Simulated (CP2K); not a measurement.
# CH2ClNSi (SMILES Cl[SiH]1C=N1): BHandHLYP-D3(BJ)/ccGRB-D (core potential, admm type ADMM2, ngrids 4)

Aim: the vertical ionisation energy of CH2ClNSi at BHandHLYP-D3(BJ)/ccGRB-D (core potential, admm type ADMM2, ngrids 4), from 2 runs. 

Program for the calculation: CP2K 2026.2.

1 further run of the same task is left out (set aside as unsound or not needed).

## (1) The structure to begin with

CH2ClNSi: 6 atoms, total charge 0, spin state singlet. As SMILES, `Cl[SiH]1C=N1`. The coordinates come from a GFN2-xTB relaxation.

Bond lengths: Cl1–Si2 2.003 Å, Si2–C3 1.827 Å, Si2–N4 1.797 Å, C3–N4 1.289 Å, Si2–H5 1.435 Å, C3–H6 1.075 Å. Angles: Cl1–Si2–C3 120.3°, Cl1–Si2–N4 118.6°, C3–Si2–N4 41.7°, Si2–C3–N4 67.9°, Si2–N4–C3 70.4°, Cl1–Si2–H5 116.8°, C3–Si2–H5 119.6°, N4–Si2–H5 118.6°, Si2–C3–H6 163.4°, N4–C3–H6 128.5°.

## (2) The charge distribution at BHandHLYP-D3(BJ)/ccGRB-D (core potential, admm type ADMM2, ngrids 4)

Input file run.inp:

```
&FORCE_EVAL
 METHOD QUICKSTEP
 &DFT
  BASIS_SET_FILE_NAME BASIS_ccGRB_UZH
  BASIS_SET_FILE_NAME BASIS_ADMM
  POTENTIAL_FILE_NAME POTENTIAL_UZH
  # Quickstep
  &QS
   METHOD GAPW
   EPS_DEFAULT 1.0E-10
  &END
  # real-space grids
  &MGRID
   CUTOFF 250
   REL_CUTOFF 40
   NGRIDS 4
  &END
  # cluster boundary conditions
  &POISSON
   PERIODIC NONE
   POISSON_SOLVER MULTIPOLE
  &END
  &SCF
   SCF_GUESS ATOMIC
   EPS_SCF 1.0E-06
   MAX_SCF 150
   ADDED_MOS 10
   &DIAGONALIZATION
    ALGORITHM STANDARD
   &END
   &MIXING
    METHOD DIRECT_P_MIXING
    ALPHA 0.4
   &END
  &END
  &XC
   &XC_FUNCTIONAL
    &HYB_GGA_XC_BHANDHLYP
    &END
   &END
   &HF
    FRACTION 0.5
    &SCREENING
     EPS_SCHWARZ 1.0E-09
    &END
    &MEMORY
     MAX_MEMORY 1050
    &END
   &END
   &VDW_POTENTIAL
    POTENTIAL_TYPE PAIR_POTENTIAL
    &PAIR_POTENTIAL
     TYPE DFTD3(BJ)
     PARAMETER_FILE_NAME dftd3.dat
     REFERENCE_FUNCTIONAL BHLYP
     R_CUTOFF 15
    &END
   &END
  &END
  &AUXILIARY_DENSITY_MATRIX_METHOD
   ADMM_TYPE ADMM2
   EXCH_CORRECTION_FUNC NONE
  &END
  &LOCALIZE
   METHOD JACOBI
   OPERATOR BERRY
   EPS_LOCALIZATION 1.0E-5
   # extra output
   &PRINT
    &WANNIER_CENTERS
     IONS+CENTERS T
     FILENAME =centres.xyz
    &END
    &WANNIER_SPREADS
     FILENAME =spreads.txt
    &END
   &END
  &END
  # extra output
  &PRINT
   &MOMENTS
    PERIODIC F
    REFERENCE COM
    MAX_MOMENT 2
   &END
   &MO ON
    ENERGIES T
    OCCUPATION_NUMBERS T
    NDIGITS 6
    &EACH
     QS_SCF 0
    &END
    ADD_LAST NUMERIC
   &END
   &LOWDIN ON
   &END
   &HIRSHFELD OFF
   &END
   &E_DENSITY_CUBE
    STRIDE 2 2 2
   &END
   &ELF_CUBE
    STRIDE 2 2 2
   &END
   &V_HARTREE_CUBE
    STRIDE 2 2 2
   &END
   &OVERLAP_CONDITION ON
   &END
   &KINETIC_ENERGY ON
   &END
  &END
 &END
 # atoms, cell and kinds
 &SUBSYS
  &CELL
   ABC 8.6 9.8 10.8
   PERIODIC NONE
  &END
  &COORD
   UNIT bohr
   Cl    -0.7697610    -3.8948011    -2.1702182
   Si     0.0572020    -0.2967059    -1.3368301
   C      0.3207999     0.7106126     1.9545059
   N     -1.8313336     1.3093723     0.9832056
   H      1.2455374     1.1674728    -3.2855534
   H      0.9775553     1.0040493     3.8548901
  &END
  &TOPOLOGY
   &CENTER_COORDINATES
   &END
  &END
  &KIND Cl
   BASIS_SET ORB ccGRB-D-q7
   BASIS_SET AUX_FIT cFIT3
   POTENTIAL GTH-PBE0-q7
  &END
  &KIND Si
   BASIS_SET ORB ccGRB-D-q4
   BASIS_SET AUX_FIT cFIT3
   POTENTIAL GTH-PBE0-q4
  &END
  &KIND C
   BASIS_SET ORB ccGRB-D-q4
   BASIS_SET AUX_FIT cFIT3
   POTENTIAL GTH-PBE0-q4
  &END
  &KIND N
   BASIS_SET ORB ccGRB-D-q5
   BASIS_SET AUX_FIT cFIT3
   POTENTIAL GTH-PBE0-q5
  &END
  &KIND H
   BASIS_SET ORB ccGRB-D-q1
   BASIS_SET AUX_FIT cFIT3
   POTENTIAL GTH-PBE0-q1
  &END
 &END
 &PRINT
  &FORCES ON
  &END
 &END
&END

&GLOBAL
 PROJECT run
 RUN_TYPE ENERGY_FORCE
 PRINT_LEVEL MEDIUM
&END
```

Command:

```bash
OMP_NUM_THREADS=1 cp2k.psmp -i run.inp -o run.out
```

Standard output:

```text
CP2K| version string:                                       CP2K version 2026.2
[...]
 GLOBAL| Method name                                                        CP2K
[...]
 GLOBAL| Run type                                                   ENERGY_FORCE
[...]
 DFT| Spin restricted Kohn-Sham (RKS) calculation                            RKS
 DFT| Multiplicity                                                             1
[...]
 DFT| Charge                                                                   0
[...]
 FUNCTIONAL| HYB_GGA_XC_BHANDHLYP:
[...]
 QS| Method:                                                                GAPW
[...]
 QS| Density cutoff [a.u.]:                                                125.0
[...]
 QS| Relative density cutoff [a.u.]:                                        20.0
[...]
                             - Atoms:                                          6
[...]
                             - Spherical basis functions:                     62
[...]
 Number of electrons:                                                         22
[...]
     1 P_Mix/Diag. 0.40E+00    1.5     1.95996070       -33.4334914879 -3.34E+01
[...]
    20 DIIS/Diag.  0.35E-06    0.8     0.00000044       -35.4605159184 -1.26E-12
  *** SCF run converged in    20 steps ***
[...]
  Overlap energy of the core charge distribution:               0.00000089187893
  Self energy of the core charge distribution:                -84.50086886793414
  Core Hamiltonian energy:                                     22.03837212369470
  Hartree energy:                                              47.64892910436933
  Exchange-correlation energy:                                 -4.69587831293781
  Hartree-Fock Exchange energy:                                -4.07411708663755
  Dispersion energy:                                           -0.00807129409873
[...]
                     Mulliken Population Analysis
 #  Atom  Element  Kind  Atomic population                           Net charge
       1     Cl       1          7.166919                             -0.166919
       2     Si       2          3.589699                              0.410301
       3     C        3          4.068907                             -0.068907
       4     N        4          5.261588                             -0.261588
       5     H        5          0.993946                              0.006054
       6     H        5          0.918941                              0.081059
 # Total charge                             22.000000                  0.000000
[...]
  Dipole moment [Debye]
    X=  0.2189804E+01 Y=  0.2555495E+00 Z= -0.4265576E+00  Total=      2.2455511
  Quadrupole moment [Debye*Angstrom]
[...]
 *** WARNING in qs_scf_post_gpw.F:1989 :: ELF not implemented for GAPW ***
 *** calculations!                                                     ***
[...]
 ENERGY| Total FORCE_EVAL ( QS ) energy [hartree]            -35.460515918413336
 FORCES| Atomic forces [hartree/bohr]
 FORCES|   Atom     x               y               z               |f|
 FORCES|      1 -7.72529120E-03 -3.40164083E-02 -1.14176141E-02   3.67036520E-02
 FORCES|      2  1.27559563E-02  3.69213832E-02  3.62694662E-02   5.33045696E-02
 FORCES|      3  1.27245054E-02 -1.62193751E-02 -2.81152030E-02   3.48632443E-02
 FORCES|      4 -2.72286998E-02  9.49926742E-03 -6.12219105E-03   2.94808310E-02
 FORCES|      5  1.81891263E-03  1.73214890E-04 -1.05086926E-02   1.06663521E-02
 FORCES|      6  7.05850718E-03  3.44204618E-03  1.98847322E-02   2.13792605E-02
 FORCES| Sum    -5.96109531E-04 -1.99871695E-04 -9.50235015E-06
 FORCES| Total atomic force                                       6.28796917E-04
[...]
```

It also wrote centres.xyz:

```text
17
 Particles+Wannier centers. Iteration:1_0
 Cl         4.0476550217        3.5230350236        4.1009299881
 Si         4.4852649936        5.4270649978        4.5419399765
  C         4.6247549946        5.9601149898        6.2836399735
  N         3.4858949965        6.2769649764        5.7696499921
  H         5.1141050035        6.2018749951        3.5107200203
  H         4.9722949839        6.1153950036        7.2892799797
  X         3.1772651069       -3.3761027963       -4.9633232995
  X         3.6229846485        3.5469034908        4.1610137053
  X        -3.7308184040       -3.7475163566       -3.8590637928
  X        -3.6422311668       -3.7972629407        3.7409188266
  X         3.6505094924       -3.7817586297        5.2162897148
  X         4.2022066317        4.1905561233        4.2476863088
  X         4.0980641543       -3.4376994591       -4.8883637166
  X         4.1746960287        3.5030603560        3.6802210893
  X         4.2746565080        3.3099695262        4.4011035675
  X         3.8937336505       -3.8800147578       -4.7242790185
  X        -3.6634092759       -4.1864796125       -5.1363844739
```

It also wrote spreads.txt:

```text
11
1_0
     1      2.49083978      2.36714910
     2      3.40532368      3.15683663
     3      2.32724592      2.22489777
     4      3.22029687      3.02291132
     5      3.13457259      2.95001264
     6      3.21897695      3.01210448
     7      3.01836523      2.83276370
     8      3.25045084      3.05440503
     9      3.27491234      3.07124045
    10      2.87367714      2.70952521
    11      3.69595422      3.44294212
 Total    33.9106155450   31.8447884613
```

Run time: 19 s. Hardware: 1 thread of Arm Neoverse V1, shared host; peak memory 0.53 GiB.

Atomic charges (e):

```tsv
atom	Mulliken	Löwdin
Cl1	-0.167	+0.218
Si2	+0.410	-0.145
C3	-0.069	-0.128
N4	-0.262	+0.074
H5	+0.006	-0.029
H6	+0.081	+0.009
```

## (3) The doublet cation at the same level

Input file qs.inp:

```
&FORCE_EVAL
  METHOD QS
  &DFT
    BASIS_SET_FILE_NAME BASIS_ccGRB_UZH
    BASIS_SET_FILE_NAME BASIS_ADMM
    POTENTIAL_FILE_NAME POTENTIAL_UZH
    CHARGE 1
    MULTIPLICITY 2
    LSD T
    &QS
      METHOD GAPW
      EPS_DEFAULT 1.0E-10
    &END
    ! plane-wave cutoff in Ry
    &MGRID
      CUTOFF 250
      REL_CUTOFF 40
      NGRIDS 4
    &END
    ! no periodic images
    &POISSON
      PERIODIC NONE
      POISSON_SOLVER MULTIPOLE
    &END
    ! self-consistent field
    &SCF
      SCF_GUESS ATOMIC
      EPS_SCF 1.0E-06
      MAX_SCF 30
      &OT
        MINIMIZER DIIS
        PRECONDITIONER FULL_SINGLE_INVERSE
      &END
      &OUTER_SCF
        EPS_SCF 1.0E-06
        MAX_SCF 5
      &END
    &END
    ! exchange and correlation
    &XC
      &XC_FUNCTIONAL
        &HYB_GGA_XC_BHANDHLYP
        &END
      &END
      &HF
        FRACTION 0.5
        &SCREENING
          EPS_SCHWARZ 1.0E-09
        &END
        &MEMORY
          MAX_MEMORY 1050
        &END
      &END
      &VDW_POTENTIAL
        POTENTIAL_TYPE PAIR_POTENTIAL
        &PAIR_POTENTIAL
          TYPE DFTD3(BJ)
          PARAMETER_FILE_NAME dftd3.dat
          REFERENCE_FUNCTIONAL BHLYP
          R_CUTOFF 15
        &END
      &END
    &END
    &AUXILIARY_DENSITY_MATRIX_METHOD
      ADMM_TYPE ADMM2
      EXCH_CORRECTION_FUNC NONE
    &END
    &LOCALIZE
      METHOD JACOBI
      OPERATOR BERRY
      EPS_LOCALIZATION 1.0E-5
      ! extra output
      &PRINT
        &WANNIER_CENTERS
          IONS+CENTERS T
          FILENAME =centres.xyz
        &END
        &WANNIER_SPREADS
          FILENAME =spreads.txt
        &END
      &END
    &END
    &PRINT
      &MOMENTS
        PERIODIC F
        REFERENCE COM
        MAX_MOMENT 2
      &END
      &MO_CUBES
        NLUMO 5
        NHOMO -1
        WRITE_CUBE F
      &END
      &LOWDIN ON
      &END
      &HIRSHFELD OFF
      &END
      &E_DENSITY_CUBE
        STRIDE 2 2 2
      &END
      &ELF_CUBE
        STRIDE 2 2 2
      &END
      &V_HARTREE_CUBE
        STRIDE 2 2 2
      &END
      &OVERLAP_CONDITION ON
      &END
      &KINETIC_ENERGY ON
      &END
    &END
  &END
  ! atoms, cell and kinds
  &SUBSYS
    &CELL
      ABC 8.6 9.8 10.8
      PERIODIC NONE
    &END
    &COORD
      UNIT bohr
      Cl    -0.7697610    -3.8948011    -2.1702182
      Si     0.0572020    -0.2967059    -1.3368301
      C      0.3207999     0.7106126     1.9545059
      N     -1.8313336     1.3093723     0.9832056
      H      1.2455374     1.1674728    -3.2855534
      H      0.9775553     1.0040493     3.8548901
    &END
    &TOPOLOGY
      &CENTER_COORDINATES
      &END
    &END
    &KIND Cl
      BASIS_SET ORB ccGRB-D-q7
      BASIS_SET AUX_FIT cFIT3
      POTENTIAL GTH-PBE0-q7
    &END
    &KIND Si
      BASIS_SET ORB ccGRB-D-q4
      BASIS_SET AUX_FIT cFIT3
      POTENTIAL GTH-PBE0-q4
    &END
    &KIND C
      BASIS_SET ORB ccGRB-D-q4
      BASIS_SET AUX_FIT cFIT3
      POTENTIAL GTH-PBE0-q4
    &END
    &KIND N
      BASIS_SET ORB ccGRB-D-q5
      BASIS_SET AUX_FIT cFIT3
      POTENTIAL GTH-PBE0-q5
    &END
    &KIND H
      BASIS_SET ORB ccGRB-D-q1
      BASIS_SET AUX_FIT cFIT3
      POTENTIAL GTH-PBE0-q1
    &END
  &END
  ! extra output
  &PRINT
    &FORCES ON
    &END
  &END
&END

&GLOBAL
  PROJECT_NAME qs
  RUN_TYPE ENERGY_FORCE
  PRINT_LEVEL MEDIUM
&END
```

Command:

```bash
OMP_NUM_THREADS=1 cp2k.psmp qs.inp > qs.out
```

Standard output:

```text
CP2K| version string:                                       CP2K version 2026.2
[...]
 GLOBAL| Method name                                                        CP2K
[...]
 GLOBAL| Run type                                                   ENERGY_FORCE
[...]
 DFT| Spin unrestricted (spin-polarized) Kohn-Sham calculation               UKS
 DFT| Multiplicity                                                             2
[...]
 DFT| Charge                                                                   1
[...]
 FUNCTIONAL| HYB_GGA_XC_BHANDHLYP:
[...]
 QS| Method:                                                                GAPW
[...]
 QS| Density cutoff [a.u.]:                                                125.0
[...]
 QS| Relative density cutoff [a.u.]:                                        20.0
[...]
                             - Atoms:                                          6
[...]
                             - Spherical basis functions:                     62
[...]
 Number of electrons:                                                         11
[...]
     1 OT DIIS     0.80E-01    2.1     0.09008941       -32.9956988574 -3.30E+01
[...]
    14 OT DIIS     0.80E-01    1.4     0.00000067       -35.1312277500 -3.67E-09
  *** SCF run converged in    14 steps ***
[...]
  Overlap energy of the core charge distribution:               0.00000089187893
  Self energy of the core charge distribution:                -84.50086886793414
  Core Hamiltonian energy:                                     21.65725609659399
  Hartree energy:                                              48.06571518240307
  Exchange-correlation energy:                                 -4.52814784657888
  Hartree-Fock Exchange energy:                                -3.92330728176828
  Dispersion energy:                                           -0.00807129409873
[...]
                     Mulliken Population Analysis
 #  Atom  Element  Kind  Atomic population (alpha,beta) Net charge  Spin moment
       1     Cl       1         3.507731     3.471289     0.020980     0.036442
       2     Si       2         1.777817     1.603851     0.618331     0.173966
       3     C        3         1.981309     1.916639     0.102053     0.064670
       4     N        4         2.844264     2.161768    -0.006032     0.682497
       5     H        5         0.446785     0.464005     0.089210    -0.017220
       6     H        5         0.442094     0.382449     0.175457     0.059646
 # Total charge and spin       11.000000    10.000000     1.000000     1.000000
[...]
  Dipole moment [Debye]
    X=  0.2324438E+01 Y=  0.3482189E+01 Z=  0.2145001E+01  Total=      4.7042194
  Quadrupole moment [Debye*Angstrom]
[...]
 HOMO - LUMO gap [eV] :    6.543525
 *** WARNING in qs_scf_post_gpw.F:1989 :: ELF not implemented for GAPW ***
 *** calculations!                                                     ***
[...]
 ENERGY| Total FORCE_EVAL ( QS ) energy [hartree]            -35.131227745848570
 FORCES| Atomic forces [hartree/bohr]
 FORCES|   Atom     x               y               z               |f|
 FORCES|      1 -2.73967841E-03 -1.01278878E-02 -7.17806138E-04   1.05164250E-02
 FORCES|      2  7.20569668E-03 -1.28431402E-02 -4.03786220E-02   4.29802447E-02
 FORCES|      3 -5.27917762E-02  2.26454793E-02  7.46353562E-03   5.79266236E-02
 FORCES|      4  2.67833654E-02 -4.27202302E-03  1.79035294E-02   3.24982339E-02
 FORCES|      5  2.68375081E-03  5.08882711E-03 -6.07183312E-03   8.36455840E-03
 FORCES|      6  1.83487120E-02 -6.79993066E-04  2.19231459E-02   2.85965374E-02
 FORCES| Sum    -5.09929674E-04 -1.88737679E-04  1.21949680E-04
 FORCES| Total atomic force                                       5.57244926E-04
[...]
```

It also wrote spreads.txt:

```text
11
1_0
     1      2.02898730      1.94647095
     2      3.20840326      3.01742205
     3      2.16636229      2.07748926
     4      3.18926471      2.99568432
     5      2.61506597      2.47866579
     6      2.56253252      2.43862246
     7      2.69989273      2.54836651
     8      3.29000265      3.07393345
     9      3.26904041      3.06548388
    10      3.44612533      3.19157680
    11      3.13734507      2.95413650
 Total    31.6130222329   29.7878519644
    10
1_0
     1      2.35299890      2.24589330
     2      4.06672307      3.71560496
     3      2.29102474      2.19123960
     4      3.11624253      2.93111471
     5      2.80273838      2.63691725
     6      3.27611039      3.06228986
     7      3.53615618      3.27574288
     8      2.95590621      2.77883731
     9      3.42454443      3.20062138
    10      3.13884675      2.95531628
 Total    30.9612915879   28.9935775369
```

Run time: 68 s. Hardware: 1 thread of Arm Neoverse V1, shared host; peak memory 0.66 GiB.

Atomic charges (e):

```tsv
atom	Mulliken	Löwdin
Cl1	+0.021	+0.384
Si2	+0.618	+0.143
C3	+0.102	+0.073
N4	-0.006	+0.302
H5	+0.089	+0.018
H6	+0.175	+0.081
```

## (4) Outcome

Level: BHandHLYP-D3(BJ)/ccGRB-D (core potential, admm type ADMM2, ngrids 4).

| quantity | value |
| --- | --- |
| singlet CH2ClNSi: total energy | -35.46052 Eh |
| singlet CH2ClNSi: dipole moment | 2.25 D |
| singlet CH2ClNSi: HOMO energy | -7.92 eV |
| singlet CH2ClNSi: LUMO energy | 0.27 eV |
| singlet CH2ClNSi: HOMO–LUMO gap | 8.19 eV |
| singlet CH2ClNSi: dispersion energy | -21.19 kJ/mol |
| singlet CH2ClNSi: largest force on an atom | 2.741 eV/Å |
| doublet cation: total energy | -35.13123 Eh |
| doublet cation: HOMO energy (highest over α and β) | -16.01 eV |
| doublet cation: LUMO energy (lowest over α and β) | -10.01 eV |
| doublet cation: dispersion energy | -21.19 kJ/mol |
| doublet cation: ⟨S²⟩ | 0.765 |
| doublet cation: largest force on an atom | 2.979 eV/Å |
| vertical ionisation energy (to the doublet cation) | 8.960 eV |

Removing an electron at fixed nuclei costs 8.96 eV (865 kJ/mol). The largest force (singlet CH2ClNSi) is 2.74 eV/Å: the shape isn't a stationary point for this species at this level. The negative HOMO energy of the first species, 7.92 eV, lies 1.04 eV below that difference.
